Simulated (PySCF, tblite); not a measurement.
# C5H14BPS: geometry, infrared bands and NMR shifts

Aim: predict the infrared bands and NMR shifts of C5H14BPS (`[BH3-][P+]1(C)CCSCC1`).

Computed with tblite 0.8.0 and PySCF 2.14.0, with density-fitted response routines of our own, on a single molecule in the gas phase. Atoms count from 0, in the outputs and in this text.

### 1 The molecule as given

22 atoms, charge 0, multiplicity 1; geometry from: force field or distance geometry start.

Bonds of the start (Å): B0–P1 1.88, P1–C2 1.83, P1–C3 1.82, C3–C4 1.53, C4–S5 1.83, S5–C6 1.82, C6–C7 1.52, C7–P1 1.82, B0–H8 1.19, B0–H9 1.20, B0–H10 1.20, C2–H11 1.10, C2–H12 1.12, C2–H13 1.11, C3–H14 1.10, C3–H15 1.11, C4–H16 1.11, C4–H17 1.11, C6–H18 1.11, C6–H19 1.12, C7–H20 1.11, C7–H21 1.11.

### 2 Relaxing the molecule with GFN2-xTB

The job: settings as JSON, then the geometry in Å.

```
{"job": {"kind": "relax", "xc": "GFN2-xTB", "basis": "xTB"}, "charge": 0, "multiplicity": 1}
B     -2.313500     0.189800    -0.920000
P     -0.655100     0.095700    -0.044600
C     -0.889900     0.420500     1.736700
C      0.492700     1.316700    -0.760500
C      1.918700     1.064400    -0.255300
S      2.568400    -0.530800    -0.877500
C      1.523900    -1.590000     0.178300
C      0.071200    -1.558900    -0.267100
H     -2.165100    -0.027500    -2.079100
H     -2.785200     1.280900    -0.770500
H     -3.067200    -0.618100    -0.459000
H      0.065700     0.366200     2.271400
H     -1.600000    -0.327700     2.166700
H     -1.327200     1.436900     1.858400
H      0.458100     1.242400    -1.857600
H      0.162300     2.329300    -0.445400
H      1.972000     1.111000     0.849100
H      2.569800     1.868500    -0.657300
H      1.898100    -2.631200     0.102800
H      1.618200    -1.290500     1.253400
H     -0.000300    -1.832700    -1.341300
H     -0.526000    -2.295400     0.317600
```

Command:

```console
$ OMP_NUM_THREADS=1 python probes_run.py task.json out
```

The driver reads the jobs from task.json and runs them one after another.

The program printed:

```text
step      E/eV     max force
  0    -675.87855    2.365
  1    -676.04268    1.103
  2    -676.14237    0.787
  3    -676.17716    0.438
  4    -676.20415    0.224
  5    -676.21093    0.177
  6    -676.21756    0.148
  7    -676.22361    0.171
  8    -676.22926    0.183
  9    -676.23365    0.164
 10    -676.23729    0.115
 11    -676.23987    0.111
 12    -676.24168    0.083
 13    -676.24326    0.093
 14    -676.24488    0.104
 15    -676.24655    0.120
 16    -676.24791    0.080
 17    -676.24874    0.060
 18    -676.24921    0.050
 19    -676.24956    0.046
 20    -676.24996    0.064
 21    -676.25042    0.081
 22    -676.25091    0.066
 23    -676.25134    0.048
 24    -676.25171    0.046
 25    -676.25214    0.062
 26    -676.25272    0.082
 27    -676.25335    0.064
 28    -676.25384    0.039
 29    -676.25413    0.031
 30    -676.25434    0.039
 31    -676.25452    0.034
 32    -676.25465    0.021
 33    -676.25472    0.023
 34    -676.25478    0.022
 35    -676.25486    0.025
 36    -676.25498    0.021
 37    -676.25509    0.023
 38    -676.25519    0.024
 39    -676.25529    0.024
 40    -676.25541    0.025
 41    -676.25558    0.042
 42    -676.25578    0.051
 43    -676.25597    0.043
 44    -676.25613    0.027
 45    -676.25627    0.023
 46    -676.25639    0.027
 47    -676.25649    0.026
 48    -676.25654    0.016
 49    -676.25658    0.011
 50    -676.25660    0.014
 51    -676.25663    0.017
 52    -676.25666    0.019
 53    -676.25668    0.014
 54    -676.25671    0.010
```

Along the way: (not every step is listed)

| step | energy from step 0 (eV) | largest force (eV/Å) |
| --- | --- | --- |
| 0 | 0.0000 | 2.3646 |
| 1 | -0.1641 | 1.1031 |
| 2 | -0.2638 | 0.7870 |
| 3 | -0.2986 | 0.4378 |
| 4 | -0.3256 | 0.2243 |
| 5 | -0.3324 | 0.1768 |
| 6 | -0.3390 | 0.1478 |
| 7 | -0.3451 | 0.1714 |
| 8 | -0.3507 | 0.1825 |
| 12 | -0.3631 | 0.0827 |
| 16 | -0.3694 | 0.0805 |
| 20 | -0.3714 | 0.0642 |
| 24 | -0.3732 | 0.0459 |
| 28 | -0.3753 | 0.0393 |
| 32 | -0.3761 | 0.0206 |
| 36 | -0.3764 | 0.0212 |
| 40 | -0.3769 | 0.0251 |
| 44 | -0.3776 | 0.0270 |
| 48 | -0.3780 | 0.0163 |
| 49 | -0.3780 | 0.0112 |
| 50 | -0.3781 | 0.0143 |
| 51 | -0.3781 | 0.0175 |
| 52 | -0.3781 | 0.0194 |
| 53 | -0.3781 | 0.0139 |
| 54 | -0.3782 | 0.0100 |

Close pairs (by a distance rule), those that changed most:

| bond | before (Å) | after (Å) | change (Å) |
| --- | --- | --- | --- |
| B0–P1 | 1.878 | 1.914 | +0.037 |
| C6–H19 | 1.120 | 1.091 | -0.029 |
| C2–H12 | 1.118 | 1.089 | -0.029 |
| P1–C7 | 1.821 | 1.847 | +0.026 |
| P1–C3 | 1.822 | 1.847 | +0.025 |
| C2–H13 | 1.113 | 1.089 | -0.024 |
| C4–H17 | 1.110 | 1.090 | -0.020 |
| C7–H21 | 1.114 | 1.095 | -0.019 |

The final coordinates are the input of the step that follows.

### 3 Infrared spectrum with GFN2-xTB

The job: settings as JSON, then the geometry in Å.

```
{"job": {"kind": "ir", "xc": "GFN2-xTB", "basis": "xTB"}, "charge": 0, "multiplicity": 1}
B     -2.474575     0.203747    -0.986866
P     -0.777455     0.098781    -0.107396
C     -0.787809     0.402899     1.704607
C      0.493225     1.281707    -0.738028
C      1.904683     1.093645    -0.210436
S      2.615317    -0.506431    -0.708243
C      1.504856    -1.594675     0.238062
C      0.074502    -1.532156    -0.267759
H     -2.247897    -0.021175    -2.135027
H     -2.856088     1.315464    -0.784640
H     -3.145227    -0.630331    -0.460610
H      0.195028     0.332108     2.165511
H     -1.455271    -0.324786     2.163453
H     -1.196163     1.397644     1.875628
H      0.487920     1.182320    -1.827634
H      0.131150     2.287337    -0.499263
H      1.951796     1.156301     0.877408
H      2.573505     1.845475    -0.630620
H      1.913166    -2.597745     0.110317
H      1.584482    -1.319216     1.290275
H      0.045895    -1.788080    -1.331072
H     -0.545452    -2.263447     0.261483
```

The program printed:

```text
mode    cm-1     km/mol
  1      84.3     10.30
  2     101.1      0.49
  3     119.8      5.69
  4     151.3      1.30
  5     163.5      0.03
  6     188.0      1.10
  7     210.3      1.80
  8     254.7      0.06
  9     277.5      0.24
 10     293.5      2.90
 11     340.5      0.12
 12     430.8      0.03
 13     552.0      5.79
 14     660.6      3.51
 15     672.2      7.49
 16     678.6     22.02
 17     688.9     29.44
 18     724.3     25.42
 19     747.0      0.14
 20     767.8     27.79
 21     773.3      0.04
 22     839.0     78.77
 23     854.3      8.50
 24     868.1     54.95
 25     889.2     31.01
 26     932.4     32.18
 27    1035.9      7.57
 28    1039.9     20.02
 29    1066.1      4.33
 30    1087.4    186.74
 31    1096.4     11.92
 32    1127.4      3.62
 33    1160.1      3.21
 34    1209.4     35.13
 35    1209.8     39.60
 36    1243.9      8.40
 37    1255.9      7.34
 38    1260.4      0.56
 39    1267.6      8.94
 40    1314.2      9.10
 41    1417.7      5.25
 42    1420.5      7.23
 43    1426.6      1.86
 44    1439.0      3.72
 45    1446.1      0.36
 46    1454.1      2.64
 47    2422.9    193.68
 48    2428.1    197.25
 49    2439.2    130.42
 50    2928.1     16.35
 51    2929.7     18.96
 52    2952.6      0.48
 53    2954.0      3.08
 54    2969.4      3.27
 55    2970.7     34.84
 56    2991.9     14.39
 57    2992.3     13.70
 58    3004.4     14.10
 59    3009.4      7.31
 60    3011.4      9.95
```

The strongest bands and the atoms that carry them (share of the mass-weighted mode):

| cm⁻¹ | km/mol | atoms |
| --- | --- | --- |
| 839 | 78.8 | C3 11 %, C7 11 %, P1 10 % |
| 868 | 55.0 | H11 38 %, C2 14 %, H12 11 %, H13 10 % |
| 1087 | 186.7 | H8 27 %, H9 27 %, H10 27 %, B0 16 % |
| 1209 | 35.1 | H8 52 %, H9 22 %, H10 21 % |
| 1210 | 39.6 | H10 42 %, H9 41 %, H8 12 % |
| 2423 | 193.7 | H10 48 %, H9 43 % |
| 2428 | 197.2 | H9 34 %, H10 30 %, H8 28 % |
| 2439 | 130.4 | H8 65 %, H9 17 %, H10 16 % |

### 4 Nuclear shieldings: PBE0/pcSseg-1

Settings changed since step 3:

```diff
@@ -1,2 +1,2 @@
-{"job": {"kind": "ir", "xc": "GFN2-xTB", "basis": "xTB"}, "charge": 0, "multiplicity": 1}
+{"job": {"kind": "nmr", "xc": "PBE0", "basis": "pcSseg-1"}, "charge": 0, "multiplicity": 1}
 B     -2.474575     0.203747    -0.986866
```

Method: GIAO PBE0/pcSseg-1 NMR shielding, non-relativistic, gas phase.

The program printed:

```text
coarse grid: 18448 points
cycle   1  E = -962.6296246564  dE =  7.884e-01  |g| = 4.857e-01  |ddm| = 4.130e+00
cycle   2  E = -962.6461987982  dE = -1.657e-02  |g| = 4.373e-01  |ddm| = 1.191e+00
cycle   3  E = -962.7037784837  dE = -5.758e-02  |g| = 2.848e-02  |ddm| = 5.558e-01
cycle   4  E = -962.7039332850  dE = -1.548e-04  |g| = 1.381e-02  |ddm| = 5.190e-02
cycle   5  E = -962.7039819575  dE = -4.867e-05  |g| = 3.569e-03  |ddm| = 2.166e-02
cycle   6  E = -962.7039850754  dE = -3.118e-06  |g| = 1.159e-03  |ddm| = 6.192e-03
final grid: 166128 points
cycle   7  E = -962.7554373492  dE = -5.285e-05  |g| = 1.213e-02  |ddm| = 4.026e-02
cycle   8  E = -962.7554137083  dE =  2.364e-05  |g| = 1.561e-02  |ddm| = 2.373e-02
cycle   9  E = -962.7554738202  dE = -6.011e-05  |g| = 1.386e-03  |ddm| = 1.507e-02
cycle  10  E = -962.7554743658  dE = -5.456e-07  |g| = 1.761e-04  |ddm| = 1.893e-03
cycle  11  E = -962.7554743733  dE = -7.483e-09  |g| = 6.202e-05  |ddm| = 2.621e-04
cycle  12  E = -962.7554743743  dE = -9.609e-10  |g| = 1.991e-05  |ddm| = 1.034e-04
converged SCF energy = -962.7554743743

GIAO shielding tensors (ppm)
atom      isotropic    diamagn.    paramagn.     s11        s22        s33       span
  0 B      148.114     189.064     -40.950    141.445    144.231    158.666     17.221
  1 P      337.040     967.016    -629.977    305.313    316.762    389.043     83.730
  2 C      179.268     254.843     -75.575    164.270    183.820    189.713     25.443
  3 C      157.410     254.260     -96.849    143.679    163.164    165.387     21.709
  4 C      155.216     248.648     -93.432    147.105    147.925    170.618     23.512
  5 S      486.162    1054.919    -568.757    371.497    495.256    591.734    220.237
  6 C      155.225     248.649     -93.424    147.142    147.931    170.603     23.461
  7 C      157.441     254.240     -96.799    143.753    163.162    165.409     21.655
  8 H       31.131      29.485       1.646     27.317     29.774     36.302      8.985
  9 H       31.135      29.412       1.723     27.617     29.319     36.470      8.853
 10 H       31.134      29.413       1.721     27.616     29.318     36.467      8.851
 11 H       29.953      32.475      -2.522     24.485     30.056     35.318     10.833
 12 H       30.731      30.998      -0.267     26.265     27.598     38.330     12.065
 13 H       30.735      31.002      -0.267     26.273     27.600     38.331     12.058
 14 H       29.682      31.965      -2.283     25.448     28.670     34.928      9.479
 15 H       29.945      32.188      -2.243     24.993     28.373     36.469     11.476
 16 H       28.895      30.926      -2.031     24.697     28.222     33.766      9.068
 17 H       29.006      28.961       0.045     22.655     27.017     37.345     14.689
 18 H       29.006      28.962       0.043     22.655     27.016     37.346     14.691
 19 H       28.895      30.928      -2.033     24.696     28.219     33.770      9.074
 20 H       29.685      31.967      -2.282     25.446     28.676     34.932      9.487
 21 H       29.947      32.189      -2.242     24.992     28.376     36.473     11.481
```

Run time: 43 s. Hardware: 1 thread of Arm Neoverse V1, shared host; peak memory 1.1 GiB.

Shifts follow as δ = σ(reference) − σ, with reference shieldings (ppm) from runs at the same level and on the same kind of geometry: 1H TMS 31.72, 13C TMS 186.9, 31P H3PO4 318.4, 11B BF3·OEt2 100.1, 33S CS2 504. The references are single molecules in the gas phase, so shifts against H2O, NH3, PH3, H3PO4 or CFCl3 are not on the usual liquid scales and can be off by tens of ppm. Atoms listed in one row are averaged.

| atoms | environment | σ (ppm) | δ (ppm) | δ scaled to CDCl3 |
| --- | --- | --- | --- | --- |
| C4, C6 | sp3 CH2 bonded to S | 155.2 | 31.7 | 24.6 |
| C3, C7 | sp3 CH2 bonded to P | 157.4 | 29.5 | 26.9 |
| C2 | methyl carbon bonded to P | 179.3 | 7.7 | 5.6 |
| H16, H19 | hydrogen on an sp3 CH2 bonded to S | 28.89 | 2.82 | 2.77 |
| H17, H18 | hydrogen on an sp3 CH2 bonded to S | 29.01 | 2.71 | 2.66 |
| H14, H20 | hydrogen on an sp3 CH2 bonded to P | 29.68 | 2.03 | 2.02 |
| H15, H21 | hydrogen on an sp3 CH2 bonded to P | 29.95 | 1.77 | 1.78 |
| H11, H12, H13 | hydrogen on a methyl carbon bonded to P | 30.47 | 1.24 | 1.28 |
| H8, H9, H10 | hydrogen on a boron bonded to P | 31.13 | 0.58 | – |
| B0 | boron bonded to P, 3 H | 148.1 | -48.0 | – |
| P1 | phosphorus bonded to 3 C, B, in a 6-membered ring | 337.0 | -18.7 | – |
| S5 | sulfide sulfur | 486 | 18 | – |

The scaled column applies a straight-line fit of computed shieldings to shifts measured in CDCl3, with any fitted terms for Cl, Br or S neighbours (root-mean-square error 0.16 ppm for H, 1.9 ppm for C).

Charges from the same density, by scheme (e):

| atoms | Mulliken | IAO | Hirshfeld | ESP fit |
| --- | --- | --- | --- | --- |
| B0 | -0.14 | -0.69 | -0.17 | -0.33 |
| P1 | 0.25 | 1.05 | 0.38 | 0.62 |
| C2 | -0.43 | -0.63 | -0.15 | -0.72 |
| C3, C7 | -0.37 | -0.46 | -0.11 | -0.11 |
| C4, C6 | -0.32 | -0.34 | -0.07 | -0.14 |
| S5 | 0.00 | 0.07 | -0.01 | -0.25 |

Mayer bond orders: B0–P1 0.87, P1–C2 0.98, P1–C3 0.94, C3–C4 0.99, C4–S5 1.01, S5–C6 1.01, C6–C7 0.99, C7–P1 0.94.

Ring of atoms P1, C3, C4, S5, C6, C7: NICS(0) -2.6, NICS(1) -2.1, NICS(1)zz 4.1 ppm (means of both faces).

### 5 Results

```
                                                               quantity                                   value
                              strongest single infrared mode (GFN2-xTB)                   2428 cm⁻¹, 197 km/mol
                                           zero-point energy (GFN2-xTB)                          111.9 kcal/mol
13C shifts against TMS (PBE0/pcSseg-1, means over atoms taken as alike)                     31.7, 29.5, 7.7 ppm
 1H shifts against TMS (PBE0/pcSseg-1, means over atoms taken as alike)  2.82, 2.71, 2.03, 1.77, 1.24, 0.58 ppm
                            11B shifts against BF3·OEt2 (PBE0/pcSseg-1)                               -48.0 ppm
                               31P shifts against H3PO4 (PBE0/pcSseg-1)                               -18.7 ppm
                                 33S shifts against CS2 (PBE0/pcSseg-1)                                  18 ppm
```

**Reading.** Relaxing lowered the energy by 0.378 eV in 54 steps; the close pair that moved most is B0–P1, from 1.878 to 1.914 Å. No mode is imaginary among the 60: a minimum at this level. The strongest single mode, at 2428 cm⁻¹, has its largest shares on H9, H10 and H8 (the list is cut at 3 atoms). Unscaled tight-binding wavenumbers are off by several per cent, some by more. Its intensities can rank the bands wrongly. At PBE0/pcSseg-1: Shielding is most anisotropic at S5 (span 220 ppm, paramagnetic term -569 ppm).
